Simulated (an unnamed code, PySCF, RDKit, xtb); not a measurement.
# Which structure has the formula GaBGeH3Cl?, part 2 of 2

Given the formula GaBGeH3Cl and nothing else, which arrangement of the atoms is the most stable in the gas at 400 K, and what are its properties?

xtb, the unnamed code and PySCF; isolated molecules.

### 11 c948a at MP2/def2-TZVPP

Contents of input.yaml:

```yaml
crystal:
  periodic: [false, false, false]
  atoms:
    - {symbol: B, position_ang: [-1.074582, -0.563743, -1.689502]}
    - {symbol: Cl, position_ang: [0.916530, 1.575451, 0.239366]}
    - {symbol: Ga, position_ang: [3.043774, 1.311319, -1.132230]}
    - {symbol: Ge, position_ang: [0.421537, 0.741566, -2.003175]}
    - {symbol: H, position_ang: [-1.747511, -0.558961, -0.691679]}
    - {symbol: H, position_ang: [-1.437860, -1.070256, -2.726314]}
    - {symbol: H, position_ang: [0.158721, -1.007322, -1.427016]}
basis:
  gaussian:
    orbitals: def2-TZVPP
correlation:
  method: mp2
  frozen_orbitals: {Cl: 5, B: 1, H: 0, Ge: 9, Ga: 9}
```

Started as:

```
$ dft run input.yaml --threads 2 --pin off --max-ram 4350MiB --events-out events.jsonl --progress --plain --runs-dir runs
```

What it wrote, cut to the lines that bear on the results:

```text
Warning: RAYON_NUM_THREADS=2 ignored (pool sized by the plan → 2); use --threads N
Functional definition: HF
  name "HF"
[...]
1312 factors; integrals over basis functions are off by at most 9.6e-4 eV
[...]
mean field -122031.43403255 eV, -4484.5724848195 hartree, gradient 2.3e-6 eV, S^2 0.000000; 1 other end points of the search recorded, 0 dependent functions left out
24 core orbitals not correlated: weight in the atoms' cores, before any rotation towards them, 1.000 or more for the frozen orbitals, at most 0.000 for the correlated occupied ones
reference -122031.43403255 eV, -4484.5724848195 hartree; 20, 20 occupied and 167, 167 virtual orbitals, 1312 factors
second order -20.66509148 eV of doubles, -0.00000000 eV of singles
Total energy: -122052.09912403 eV, -4485.3319129240 hartree
```

Wall time 13 s (2 threads of Intel Xeon Platinum 8259CL at 2.50GHz (Skylake/Cascade Lake), shared host); peak memory 0.53 GiB.

### 12 c180 at CCSD(T)/def2-SVP

Contents of input.yaml:

```yaml
basis:
  gaussian:
    orbitals: def2-SVP
crystal:
  periodic: [false, false, false]
  atoms:
    - symbol: B
      position_ang: [-0.647087, 0.737376, -0.671796]
    - symbol: Cl
      position_ang: [-0.239705, -2.621143, 1.593869]
    - symbol: Ga
      position_ang: [0.326253, -1.651989, -0.268563]
    - symbol: Ge
      position_ang: [0.321967, -0.185859, -2.276089]
    - symbol: H
      position_ang: [-1.241415, 1.751822, -0.953541]
    - symbol: H
      position_ang: [0.684696, 0.919575, -0.848662]
    - symbol: H
      position_ang: [-0.809511, 0.335369, 0.468551]
correlation:
  method: ccsd_t
  frozen_orbitals: {Cl: 5, B: 1, H: 0, Ge: 9, Ga: 9}
```

Started as:

```
$ dft run input.yaml --threads 2 --pin off --max-ram 4350MiB --events-out events.jsonl --progress --plain --runs-dir runs
```

What it wrote, cut to the lines that bear on the results:

```text
Warning: RAYON_NUM_THREADS=2 ignored (pool sized by the plan → 2); use --threads N
Functional definition: HF
  name "HF"
[...]
1094 factors; integrals over basis functions are off by at most 9.8e-4 eV
[...]
mean field -122012.38963229 eV, -4483.8726160187 hartree, gradient 4.6e-6 eV, S^2 0.000000; 0 other end points of the search recorded, 0 dependent functions left out
24 core orbitals not correlated: weight in the atoms' cores, before any rotation towards them, 1.000 or more for the frozen orbitals, at most 0.000 for the correlated occupied ones
reference -122012.38963229 eV, -4483.8726160187 hartree; 20, 20 occupied and 67, 67 virtual orbitals, 1094 factors
second order -17.87342062 eV of doubles, -0.00000000 eV of singles
cycle   1  -17.74432435 eV  change    1.3e-1 eV  update   1.2e-1
[...]
cycle   9  -18.44005056 eV  change   -2.2e-5 eV  update   3.8e-5
perturbative correction -0.68583545 eV, -0.0252039879 hartree
Total energy: -122031.51551831 eV, -4484.5754793657 hartree
```

Wall time 15 s (2 threads of Intel Xeon Platinum 8259CL at 2.50GHz (Skylake/Cascade Lake), shared host); peak memory 0.48 GiB.

### 13 Free energies and the winner

Energies in kcal/mol from c180; G adds the thermal terms to the CCSD(T)/def2-SVP + MP2/def2-TZVPP - MP2/def2-SVP energy.

| label | SMILES | spin | B3LYP-D3(BJ)/def2-SVP | HF/def2-SVP | MP2/def2-SVP | CCSD(T)/def2-SVP + MP2/def2-TZVPP - MP2/def2-SVP | G | share at equilibrium | T1 |
| --- | --- | --- | --- | --- | --- | --- | --- | --- | --- |
| c180 | [Cl][Ga][Ge]1[H][BH2]1 ‡ | singlet | 0.0 | 0.0 | 0.0 | 0.0 | 0.0 | 88.1 % | 0.013 |
| c948a | [H]1[BH2][Ge]12[Cl][Ga]2 ‡ | singlet | -3.0 | -0.9 | 5.7 | 2.0 | 1.9 | 8.6 % | 0.013 |
| c886 | [BH2][GeH][Ga][Cl] ‡ | singlet | 5.0 | -1.9 | 3.1 | 4.1 | 2.6 | 3.4 % | 0.016 |

‡ marks the bonded skeleton alone, with all bonds drawn single: no Lewis structure was assigned that passes a check against the bond lengths.

Lowest found: c180, `[Cl][Ga][Ge]1[H][BH2]1` ‡, a singlet of point group C1. Bond lengths: Cl2–Ga3 2.174 Å, B1–Ge4 2.089 Å, Ga3–Ge4 2.486 Å, B1–H5 1.209 Å, B1–H6 1.356 Å, B1–H7 1.220 Å. Angles: Cl2–Ga3–Ge4 162.6°, B1–Ge4–Ga3 69.0°, Ge4–B1–H5 114.8°, Ge4–B1–H6 60.2°, Ge4–B1–H7 129.3°, H5–B1–H6 109.9°, H5–B1–H7 115.4°, H6–B1–H7 107.3°.

```xyz
7

B    -0.6471    0.7374   -0.6718
Cl   -0.2397   -2.6211    1.5939
Ga    0.3263   -1.6520   -0.2686
Ge    0.3220   -0.1859   -2.2761
H    -1.2414    1.7518   -0.9535
H     0.6847    0.9196   -0.8487
H    -0.8095    0.3354    0.4686
```

‡ marks the bonded skeleton alone, with all bonds drawn single: no Lewis structure was assigned that passes a check against the bond lengths.

### 14 Density, orbitals and dipole (PBE0/def2-TZVPD)

input.yaml: that of step 12 with these lines changed.

```diff
@@ -1,4 +1 @@
-basis:
-  gaussian:
-    orbitals: def2-SVP
 crystal:
@@ -20,4 +17,8 @@
       position_ang: [-0.809511, 0.335369, 0.468551]
-correlation:
-  method: ccsd_t
-  frozen_orbitals: {Cl: 5, B: 1, H: 0, Ge: 9, Ga: 9}
+basis:
+  gaussian:
+    orbitals: def2-TZVPD
+total_charge: 0
+hamiltonian:
+  xc: pbe0
+output: {forces: true, orbitals: {seedname: orbitals}}
```

Started as:

```
$ dft run input.yaml --threads 2 --pin off --max-ram 4350MiB --events-out events.jsonl --progress --plain --runs-dir runs
```

What it wrote, cut to the lines that bear on the results:

```text
Warning: RAYON_NUM_THREADS=2 ignored (pool sized by the plan → 2); use --threads N
Functional definition: PBE0
  name "PBE0"
[...]
1476 factors; their error is unknown
[...]
mean field -122126.21657884 eV, -4488.0556791494 hartree, gradient 5.5e-5 eV, S^2 0.000000; 0 other end points of the search recorded, 0 dependent functions left out
[...]
reference -122126.21662560 eV, -4488.0556808680 hartree; 44, 44 occupied and 174, 174 virtual orbitals, 1476 factors
[...]
Atom 2 at     0.326253    -1.651989    -0.268563 Å, force    -0.201960     0.233684     0.112219 eV/Å
Atom 3 at     0.321967    -0.185859    -2.276089 Å, force    -0.042660     0.033373     0.389437 eV/Å
Atom 4 at    -1.241415     1.751822    -0.953541 Å, force     0.134432    -0.183105     0.061402 eV/Å
Atom 5 at     0.684696     0.919575    -0.848662 Å, force    -0.066986    -0.105615    -0.077745 eV/Å
Atom 6 at    -0.809511     0.335369     0.468551 Å, force     0.041545     0.046231    -0.131639 eV/Å
Dipole moment:     0.155345    -0.144052    -0.322662 e Å
```

Run time: 14 s. Hardware: 2 threads of Intel Xeon Platinum 8259CL at 2.50GHz (Skylake/Cascade Lake), shared host; peak memory 0.8 GiB.

### 15 Frequencies after a tight-binding relaxation (GFN2-xTB)

Contents of start.xyz:

```xyz
7
c180
B     -0.647087     0.737376    -0.671796
Cl    -0.239705    -2.621143     1.593869
Ga     0.326253    -1.651989    -0.268563
Ge     0.321967    -0.185859    -2.276089
H     -1.241415     1.751822    -0.953541
H      0.684696     0.919575    -0.848662
H     -0.809511     0.335369     0.468551
```

Started as:

```
$ xtb start.xyz --gfn 2 --ohess tight
```

What it wrote, cut to the lines that bear on the results:

```text
[...]
         ::                     SUMMARY                     ::
         :::::::::::::::::::::::::::::::::::::::::::::::::::::
         :: total energy             -10.496052113553 Eh    ::
         :: gradient norm              0.000087840436 Eh/a0 ::
         :: HOMO-LUMO gap              1.583918241232 eV    ::
         ::.................................................::
         :: SCC energy               -10.529784605486 Eh    ::
         :: -> isotropic ES            0.026884755488 Eh    ::
         :: -> anisotropic ES          0.005788810844 Eh    ::
         :: -> anisotropic XC          0.000699313991 Eh    ::
         :: -> dispersion             -0.005169477693 Eh    ::
         :: repulsion energy           0.033732491934 Eh    ::
         :: add. restraining           0.000000000000 Eh    ::
         :: total charge              -0.000000000000 e     ::
         :::::::::::::::::::::::::::::::::::::::::::::::::::::
[...]
          | TOTAL ENERGY              -10.496052113560 Eh   |
          | TOTAL ENTHALPY            -10.459896312009 Eh   |
          | TOTAL FREE ENERGY         -10.502700533727 Eh   |
          | GRADIENT NORM               0.000088026963 Eh/α |
[...]
```

### 16 Electronic excitations (TD-PBE0/def2-SVPD)

An in-house driver calls PySCF's response routines at TD-PBE0/def2-SVPD; it has no typed input.

What it wrote:

```text
coarse grid: 33744 points
cycle   1  E = -4487.2734772884  dE = -9.530e-01  |g| = 6.594e-01  |ddm| = 3.576e+00
cycle   2  E = -4487.1435000873  dE =  1.300e-01  |g| = 9.556e-01  |ddm| = 2.396e+00
cycle   3  E = -4487.3678730086  dE = -2.244e-01  |g| = 6.201e-02  |ddm| = 1.416e+00
cycle   4  E = -4487.3690655855  dE = -1.193e-03  |g| = 3.035e-02  |ddm| = 1.675e-01
cycle   5  E = -4487.3693993404  dE = -3.338e-04  |g| = 6.029e-03  |ddm| = 5.359e-02
cycle   6  E = -4487.3694116533  dE = -1.231e-05  |g| = 1.901e-03  |ddm| = 1.429e-02
cycle   7  E = -4487.3694129934  dE = -1.340e-06  |g| = 2.708e-04  |ddm| = 4.110e-03
final grid: 65400 points
cycle   8  E = -4487.3694135396  dE = -5.589e-08  |g| = 2.496e-04  |ddm| = 2.762e-03
cycle   9  E = -4487.3694135400  dE = -3.811e-10  |g| = 2.586e-04  |ddm| = 9.197e-04
cycle  10  E = -4487.3694135593  dE = -1.938e-08  |g| = 3.297e-05  |ddm| = 4.331e-04
cycle  11  E = -4487.3694135597  dE = -3.783e-10  |g| = 7.598e-06  |ddm| = 6.378e-05
converged SCF energy = -4487.3694135597

Static polarisability (au): isotropic 106.411, principal 72.748 99.654 146.831

Singlet excitations
state   eV       nm        f      main configurations
  1   2.9895    414.7   0.00976   H->L 0.97
  2   3.1902    388.6   0.00171   H->L+1 0.97
  3   3.9727    312.1   0.00225   H-1->L 0.79, H->L+2 0.14
  4   4.1108    301.6   0.00530   H->L+2 0.74, H-1->L+1 0.19
  5   4.5315    273.6   0.11310   H-1->L+1 0.46, H->L+3 0.35, H-1->L 0.08
  6   5.1184    242.2   0.12518   H-1->L+2 0.46, H->L+3 0.34, H-1->L+1 0.08
  7   5.2952    234.1   0.21650   H-1->L+2 0.48, H->L+3 0.23, H-1->L+1 0.12
  8   5.7864    214.3   0.00922   H-1->L+3 0.74, H->L+4 0.12

Triplet excitations (Tamm-Dancoff, eV): 2.2785 2.5770 3.1902
```

The roots found:

| excited state | energy (eV) | strength |
| --- | --- | --- |
| 1 | 2.990 | 0.0098 |
| 2 | 3.190 | 0.0017 |
| 3 | 3.973 | 0.0022 |
| 4 | 4.111 | 0.0053 |
| 5 | 4.532 | 0.1131 |
| 6 | 5.118 | 0.1252 |
| 7 | 5.295 | 0.2165 |
| 8 | 5.786 | 0.0092 |

### 17 NMR shieldings (GIAO PBE0/pcSseg-1)

An in-house driver calls PySCF's response routines at GIAO PBE0/pcSseg-1; it has no typed input.

What it wrote:

```text
coarse grid: 33744 points
cycle   1  E = -4487.4175994753  dE = -1.031e+00  |g| = 1.295e+00  |ddm| = 2.779e+00
cycle   2  E = -4487.2077300612  dE =  2.099e-01  |g| = 1.567e+00  |ddm| = 2.094e+00
cycle   3  E = -4487.5707965766  dE = -3.631e-01  |g| = 1.874e-01  |ddm| = 1.494e+00
cycle   4  E = -4487.5808992005  dE = -1.010e-02  |g| = 6.763e-02  |ddm| = 3.375e-01
cycle   5  E = -4487.5823019885  dE = -1.403e-03  |g| = 1.227e-02  |ddm| = 8.579e-02
cycle   6  E = -4487.5823436103  dE = -4.162e-05  |g| = 5.145e-03  |ddm| = 1.897e-02
cycle   7  E = -4487.5823516584  dE = -8.048e-06  |g| = 7.000e-04  |ddm| = 6.463e-03
final grid: 65400 points
cycle   8  E = -4487.5823721245  dE = -9.431e-08  |g| = 7.361e-04  |ddm| = 2.233e-03
cycle   9  E = -4487.5823720826  dE =  4.182e-08  |g| = 9.294e-04  |ddm| = 2.019e-03
cycle  10  E = -4487.5823722397  dE = -1.570e-07  |g| = 1.132e-04  |ddm| = 1.067e-03
cycle  11  E = -4487.5823722428  dE = -3.143e-09  |g| = 1.682e-05  |ddm| = 1.375e-04
cycle  12  E = -4487.5823722429  dE = -1.201e-10  |g| = 5.917e-06  |ddm| = 3.530e-05
converged SCF energy = -4487.5823722429

GIAO shielding tensors (ppm)
atom      isotropic    diamagn.    paramagn.     s11        s22        s33       span
  0 B       49.624     194.708    -145.084    -61.711     63.124    147.459    209.170
  1 Cl     722.507    1148.213    -425.706    348.921    782.975   1035.625    686.705
  2 Ga    1519.904    2636.806   -1116.902   1155.628   1338.752   2065.333    909.706
  3 Ge     742.326    2758.498   -2016.172   -401.305   1064.161   1564.123   1965.427
  4 H       23.766      27.895      -4.129     17.515     25.464     28.320     10.805
  5 H       35.417      29.614       5.803     25.147     35.540     45.565     20.419
  6 H       23.839      29.772      -5.933     15.484     22.574     33.460     17.975
```

Isotropic shieldings (absolute, not shifts):

| atoms | shielding (ppm) |
| --- | --- |
| B1 | 49.6 |
| Cl2 | 722.5 |
| Ga3 | 1519.9 |
| Ge4 | 742.3 |
| H5 | 23.77 |
| H6 | 35.42 |
| H7 | 23.84 |

### 18 The cation at the same geometry (PBE0/def2-TZVPD)

Contents of input.yaml:

```yaml
crystal:
  periodic: [false, false, false]
  atoms:
    - {symbol: B, position_ang: [-0.647087, 0.737376, -0.671796]}
    - {symbol: Cl, position_ang: [-0.239705, -2.621143, 1.593869]}
    - {symbol: Ga, position_ang: [0.326253, -1.651989, -0.268563]}
    - {symbol: Ge, position_ang: [0.321967, -0.185859, -2.276089]}
    - {symbol: H, position_ang: [-1.241415, 1.751822, -0.953541]}
    - {symbol: H, position_ang: [0.684696, 0.919575, -0.848662]}
    - {symbol: H, position_ang: [-0.809511, 0.335369, 0.468551]}
basis:
  gaussian:
    orbitals: def2-TZVPD
total_charge: 1
hamiltonian:
  xc: {name: PBE0}
magnetization:
  spin_polarized: true
  initial_magnetization: 1
```

Started as:

```
$ dft run input.yaml --threads 2 --pin off --max-ram 4350MiB --events-out events.jsonl --progress --plain --runs-dir runs
```

What it wrote, cut to the lines that bear on the results:

```text
Warning: RAYON_NUM_THREADS=2 ignored (pool sized by the plan → 2); use --threads N
Functional definition: PBE0
  name "PBE0"
[...]
1476 factors; their error is unknown
[...]
mean field -122117.78508363 eV, -4487.7458274158 hartree, gradient 1.7e-5 eV, S^2 0.757430; 2 other end points of the search recorded, 0 dependent functions left out
reference -122117.78512844 eV, -4487.7458290626 hartree; 44, 43 occupied and 174, 175 virtual orbitals, 1476 factors
Total energy: -122117.78512844 eV, -4487.7458290626 hartree
```

It took 29 s on 2 threads of Intel Xeon Platinum 8259CL at 2.50GHz (Skylake/Cascade Lake), shared host; peak memory 1 GiB.

Difference from the parent: 8.43 eV.

### 19 The anion at the same geometry (PBE0/def2-TZVPD)

input.yaml: that of step 18 with these lines changed.

```diff
@@ -11,9 +11,6 @@
 basis:
-  gaussian:
-    orbitals: def2-TZVPD
-total_charge: 1
-hamiltonian:
-  xc: {name: PBE0}
-magnetization:
-  spin_polarized: true
-  initial_magnetization: 1
+  gaussian: {orbitals: def2-TZVPD}
+total_charge: -1
+scf: {lower_state_search: off}
+magnetization: {spin_polarized: true, initial_magnetization: 1}
+hamiltonian: {xc: {name: PBE0}}
```

Started as:

```
$ dft run input.yaml --threads 2 --pin off --max-ram 4350MiB --events-out events.jsonl --progress --plain --runs-dir runs
```

What it wrote, cut to the lines that bear on the results:

```text
Warning: RAYON_NUM_THREADS=2 ignored (pool sized by the plan → 2); use --threads N
Functional definition: PBE0
  name "PBE0"
[...]
1476 factors; their error is unknown
[...]
mean field -122127.10253047 eV, -4488.0882372715 hartree, gradient 8.7e-6 eV, S^2 0.760702; 0 other end points of the search recorded, 0 dependent functions left out
reference -122127.10257219 eV, -4488.0882388047 hartree; 45, 44 occupied and 173, 174 virtual orbitals, 1476 factors
Total energy: -122127.10257219 eV, -4488.0882388047 hartree
Checks for a lower state left out: stability, starts, cluster_reference, orbital_swaps, neighbouring_geometries, increment
```

Run time: 22 s. Hardware: 2 threads of Intel Xeon Platinum 8259CL at 2.50GHz (Skylake/Cascade Lake), shared host; peak memory 0.89 GiB.

Parent less the species with the added electron: 0.89 eV.

### 20 The triplet at the same geometry (PBE0/def2-TZVPD)

input.yaml: that of step 19 with these lines changed.

```diff
@@ -11,6 +11,9 @@
 basis:
-  gaussian: {orbitals: def2-TZVPD}
-total_charge: -1
-scf: {lower_state_search: off}
-magnetization: {spin_polarized: true, initial_magnetization: 1}
-hamiltonian: {xc: {name: PBE0}}
+  gaussian:
+    orbitals: def2-TZVPD
+total_charge: 0
+magnetization:
+  spin_polarized: true
+  initial_magnetization: 2
+hamiltonian:
+  xc: {name: PBE0}
```

Started as:

```
$ dft run input.yaml --threads 2 --pin off --max-ram 4350MiB --events-out events.jsonl --progress --plain --runs-dir runs
```

What it wrote, cut to the lines that bear on the results:

```text
Warning: RAYON_NUM_THREADS=2 ignored (pool sized by the plan → 2); use --threads N
Functional definition: PBE0
  name "PBE0"
[...]
1476 factors; their error is unknown
[...]
mean field -122123.98321571 eV, -4487.9736045683 hartree, gradient 5.7e-6 eV, S^2 2.010381; 5 other end points of the search recorded, 0 dependent functions left out
reference -122123.98326270 eV, -4487.9736062953 hartree; 45, 43 occupied and 173, 175 virtual orbitals, 1476 factors
Total energy: -122123.98326270 eV, -4487.9736062953 hartree
```

It took 41 s on 2 threads of Intel Xeon Platinum 8259CL at 2.50GHz (Skylake/Cascade Lake), shared host; peak memory 1.1 GiB.

It lies 2.23 eV above the singlet.

### 21 Summary of results

The summary covers parts 1 to 2.

```
                                                        quantity                                                                                 value
                                          lowest structure found                                                 [Cl][Ga][Ge]1[H][BH2]1 ‡, singlet, C1
                                                   next finalist                         [H]1[BH2][Ge]12[Cl][Ga]2 ‡, singlet, 1.9 kcal/mol higher in G
                       share at equilibrium, among the finalists                                                                                88.1 %
                                                          funnel  128 starts, 83 minima at GFN2-xTB, 20 screening runs, 1 rescued, 6 relaxed, 3 ranked
harmonic wavenumbers, lowest and highest (B3LYP-D3(BJ)/def2-SVP)                                                                      62 and 2589 cm⁻¹
                             rotational constants, same geometry                                                         0.2953, 0.03002, 0.02749 cm⁻¹
                                 dipole moment (PBE0/def2-TZVPD)                                                                                1.85 D
                                   HOMO energy (PBE0/def2-TZVPD)                                                                              -6.68 eV
                                   LUMO energy (PBE0/def2-TZVPD)                                                                              -2.45 eV
                                 HOMO–LUMO gap (PBE0/def2-TZVPD)                                                                               4.23 eV
                           lowest excitation (TD-PBE0/def2-SVPD)                                                                   2.99 eV (f = 0.010)
                    strongest of the states computed, same level                                                                   5.30 eV (f = 0.216)
             lowest triplet excitation, same level, Tamm-Dancoff                                                                               2.28 eV
                                      vertical ionisation energy                                                                               8.43 eV
                                      vertical electron affinity                                                                               0.89 eV
                                   vertical triplet less singlet                                                                              +2.23 eV
```

In words: `[Cl][Ga][Ge]1[H][BH2]1` ‡ comes out lowest. It came from a random start; the drawn patterns missed it. The margin, 1.9 kcal/mol, is modest. MP2/def2-SVP already puts its bonding pattern lowest among the structures in one piece; B3LYP-D3(BJ)/def2-SVP favours the singlet [H]1[BH2][Ge]12[Cl][Ga]2 ‡; HF/def2-SVP favours the singlet [BH2][GeH][Ga][Cl] ‡. 2 minima inside the window were never screened. Lowest found is not proven lowest: the search is finite, and each finalist counts with one conformer. Patterns outside the rules of the enumeration were met only by chance. The lowest isomer need not be the one that is made and kept in a bottle, which depends on barriers.

‡ marks the bonded skeleton alone, with all bonds drawn single: no Lewis structure was assigned that passes a check against the bond lengths.
